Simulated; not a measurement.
# Pt (hcp type): how the settings move a relaxation

Aim: see which settings change the result for Pt (hcp type), by how much, and at what cost.

Method: reference: DFT, LDA, PAW with the program's default frozen-core files, scalar-relativistic.

## (1) The starting structure

Symmetry: P6_3/mmc, No. 194, hexagonal system. The conventional cell has a = 2.289 Å, b = 2.289 Å, c = 3.929 Å, α = 90.00°, β = 90.00°, γ = 120.00°. Pt (site symmetry -6m2) is surrounded by 12 Pt at 2.29 to 2.37 Å.

Coordinates:

```
Pt
1.0
     2.28920    0.00000    0.00000
    -1.14460    1.98251    0.00000
     0.00000    0.00000    3.92910
Pt
2
Cartesian
  0.0000 1.3217 0.9823
  1.1446 0.6608 2.9468
```

## (2) The reference run

input.yaml

```yaml
crystal:
  lattice:
    - [2.2892029094, 0.0, 0.0]
    - [-1.1446014547, 1.982507874, 0.0]
    - [0.0, 0.0, 3.9290986797]
  atoms:
    - { symbol: Pt, position: [0.3333333333, 0.6666666667, 0.25] }
    - { symbol: Pt, position: [0.6666666667, 0.3333333333, 0.75] }
kpoints:
  mp_grid: { grid: [16, 16, 9] }
scf:
  occupations: { method: fermi_dirac, width: 0.08 }
hamiltonian:
  xc: lda
  pseudopotentials: { kind: paw }
output:
  forces: true
  stress: true
relax:
  f_tol: 0.005
  max_steps: 30
  cell: { stress_tol: 0.35, fix: [volume] }
```

On the command line:

```bash
> dft run input.yaml --threads 1 --pin off --max-ram 2048MiB --backend cpu --events-out ev --progress --plain --runs-dir out
```

Excerpt of the output:

```text
[...]
Basis set: ecut = 420 eV, 337 PW (Γ)
[...]
k-points: 150 of 2304
[...]
SCF iter   1: F=—  HF=-24477.257628 eV  |F-HF|=—  |Δ(HF+E_count)|=         —  Δρ=1.86e-2  dr2=2.43e-2  ethr=1.77e-3  ⟨swp⟩=5.6  Hψ=15662  notcnv=0
preconditioner: auto → none  [metal: Δε(μ)=0.027 eV  Ē_g=16.188 eV  σ=0.080 eV  W_gap=0.09  n_scr=2 (ndim 8)  ℏωp=39.3 eV  f_vac=0.000  D(μ)=1.32/eV (n_scr^D=22)  sad-step TF]
SCF iter   2: F=—  HF=-24477.251554 eV  |F-HF|=—  |Δ(HF+E_count)|=   6.07e-3  Δρ=9.86e-3  dr2=7.55e-3  ethr=6.76e-5  ⟨swp⟩=1.3  Hψ=4613  notcnv=0
[...]
relax step   1: F+E_penalty+E_count = -24477.24866661 eV  Δ(F+E_penalty+E_count) = +0.000e0 eV  max|allowed force component| = 1.573e-16 eV/Å  Δτ_max = 0.0000 Å  P = +561.829 GPa  Ω = 17.832 Å³  fix = [volume]  reactions: volume +561.829 GPa  (6 SCF iters, dr2
[...]
relax step   2: F+E_penalty+E_count = -24477.28583608 eV  Δ(F+E_penalty+E_count) = -3.717e-2 eV  max|allowed force component| = 1.527e-16 eV/Å  Δτ_max = 0.0000 Å  P = +560.256 GPa  Ω = 17.832 Å³  energy of the carried Pulay correction = -2.259e-5 eV  fix = [vo
[...]
relax step   3: F+E_penalty+E_count = -24477.29305430 eV  Δ(F+E_penalty+E_count) = -7.218e-3 eV  max|allowed force component| = 3.701e-17 eV/Å  Δτ_max = 0.0000 Å  P = +560.317 GPa  Ω = 17.832 Å³  energy of the carried Pulay correction = -1.644e-5 eV  fix = [vo
[...]
relax step   4: F+E_penalty+E_count = -24477.29309602 eV  Δ(F+E_penalty+E_count) = -4.172e-5 eV  max|allowed force component| = 3.007e-16 eV/Å  Δτ_max = 0.0000 Å  P = +560.334 GPa  Ω = 17.832 Å³  energy of the carried Pulay correction = -1.592e-5 eV  fix = [vo
[...]
SCF iter   6: F=-24477.293127 eV  HF=-24477.293127 eV  |F-HF|=1.46e-11  |Δ(HF+E_count)|=  1.09e-11  Δρ=3.09e-9  dr2=6.19e-16  ethr=1.00e-12  ⟨swp⟩=1.0  Hψ=3301  notcnv=0
SCF iter   7: F=-24477.293127 eV  HF=-24477.293127 eV  |F-HF|=0.00e0  |Δ(HF+E_count)|=    0.00e0  Δρ=9.55e-10  dr2=3.74e-17  ethr=1.00e-12  ⟨swp⟩=1.9  Hψ=7704  notcnv=0
[...]
relax step   5: F+E_penalty+E_count = -24477.29312684 eV  Δ(F+E_penalty+E_count) = -3.082e-5 eV  max|allowed force component| = 3.007e-16 eV/Å  Δτ_max = 0.0000 Å  P = +560.335 GPa  Ω = 17.832 Å³  fix = [volume]  reactions: volume +560.335 GPa  stress off targe
[...]
SCF converged after 7 iterations
Free energy (F): -24477.293127 eV
[...]
E sigma→0 (E₀):  -24477.277011 eV
[...]
Fermi energy:    44.434511 eV
[...]
  P = ⅓ Tr σ = 560.3351 GPa (5603.351 kbar)
--- Relaxed structure (4 steps of the walk, 4 accepted, 1 SCFs on fresh bases) ---
[...]
```

Run time: 16 s. Hardware: 1 thread of Arm Neoverse V1, shared host; peak memory 0.32 GiB.

## (3) Changing settings: f_tol 0.001, max_displacement 0.05

Edit input.yaml of step 2 so:

```diff
@@ -19,4 +19,5 @@
 relax:
-  f_tol: 0.005
+  f_tol: 0.001
   max_steps: 30
   cell: { stress_tol: 0.35, fix: [volume] }
+  max_displacement: 0.05
```

On the command line:

```bash
> dft run input.yaml --threads 1 --pin off --max-ram 2048MiB --backend cpu --events-out ev --progress --plain --runs-dir out
```

Output, cut to the lines that bear on the results:

```text
[...]
Pseudopotentials: kind: paw
Pseudopotential: Pt, paw, valence charge 18, recommended cutoff 420 eV (normal)
Functional definition: SPW92
[...]
Crystal: 2 atoms, lattice volume = 17.832 Å³
Basis set: ecut = 420 eV, 337 PW (Γ)
Bands: 22, of which v1, the nominal top of the filled ones, is band 18 counted from 1 (17 counted from 0)
Symmetry: 24 space group operations
Space group: P63/mmc (ITA 194), of the structure as read, at distance tolerance 2.6e-5 Å
k-points: 150 of 2304
[...]
SCF iter   1: F=—  HF=-24477.257628 eV  |F-HF|=—  |Δ(HF+E_count)|=         —  Δρ=1.86e-2  dr2=2.43e-2  ethr=1.77e-3  ⟨swp⟩=5.6  Hψ=15662  notcnv=0
[...]
relax step   1: F+E_penalty+E_count = -24477.24866661 eV  Δ(F+E_penalty+E_count) = +0.000e0 eV  max|allowed force component| = 1.573e-16 eV/Å  Δτ_max = 0.0000 Å  P = +561.829 GPa  Ω = 17.832 Å³  fix = [volume]  reactions: volume +561.829 GPa  (6 SCF iters, dr2 threshold 1.00e-7 eV, accepted)
[...]
relax step   4: F+E_penalty+E_count = -24477.29309602 eV  Δ(F+E_penalty+E_count) = -4.172e-5 eV  max|allowed force component| = 3.007e-16 eV/Å  Δτ_max = 0.0000 Å  P = +560.334 GPa  Ω = 17.832 Å³  energy of the carried Pulay correction = -1.592e-5 eV  fix = [volume]  reactions: volume [...]
relax step   5: F+E_penalty+E_count = -24477.29312684 eV  Δ(F+E_penalty+E_count) = -3.082e-5 eV  max|allowed force component| = 3.007e-16 eV/Å  Δτ_max = 0.0000 Å  P = +560.335 GPa  Ω = 17.832 Å³  fix = [volume]  reactions: volume +560.335 GPa  stress off target by 4.59e-2 GPa on what of [...]
SCF converged after 7 iterations
Free energy (F): -24477.293127 eV
[...]
E sigma→0 (E₀):  -24477.277011 eV
Entropy (-TS):   -0.032231 eV (-16.115 meV/atom)
Fermi energy:    44.434511 eV
[...]
--- Forces (eV/Å), atoms counted from 1 ---
  atom   1  Pt     0.00000000    -0.00000000    -0.00000000
  atom   2  Pt     0.00000000     0.00000000     0.00000000
[...]
--- Stress (GPa, compression-positive) ---
      560.358009      -0.000000      -0.000000
       -0.000000     560.358009      -0.000000
       -0.000000      -0.000000     560.289189
  P = ⅓ Tr σ = 560.3351 GPa (5603.351 kbar)
--- Relaxed structure (4 steps of the walk, 4 accepted, 1 SCFs on fresh bases) ---
  F+E_penalty+E_count = -24477.29312684 eV   max|allowed force component| = 3.007e-16 eV/Å   (the final SCF, on the basis selected at the relaxed cell)
  cell:  # Å, volume = 17.8317 Å³
    - [2.308259183101226, -1.215047405640264e-32, 3.4970885285461827e-19]
    - [-1.154129591550613, 1.9990110910843775, -1.748544264273099e-19]
    - [6.002266493606462e-19, -1.5447852038835106e-33, 3.86449162683234]
  atoms:
    - { symbol: Pt, position: [0.3333333333333333, 0.6666666666666666, 0.25000000000000006] }
    - { symbol: Pt, position: [0.6666666666666667, 0.3333333333333333, 0.7500000000000001] }
```

It took 15 s on 1 thread of Arm Neoverse V1, shared host; peak memory 0.32 GiB.

Energy and cycle count are those of the reference, so the change (convergence setting and walk settings) left the result and the number of cycles as they were.

## (4) Side by side

```tsv
run	ending	energy change	pressure (GPa)	gap (eV)	force (eV/Å)	cycles	time
reference	converged	0	560.3	0.00	0.00	32	16 s
1: f_tol 0.001, max_displacement 0.05	converged	0.0 meV/atom	560.3	0.00	0.00	32	15 s
```

Energy and cycle count are those of the reference, so the change (convergence setting and walk settings) left the result and the number of cycles as they were. 

At pressures up to 560 GPa the PAW spheres may overlap and frozen cores may not hold, so those PAW values are rough without an all-electron check.
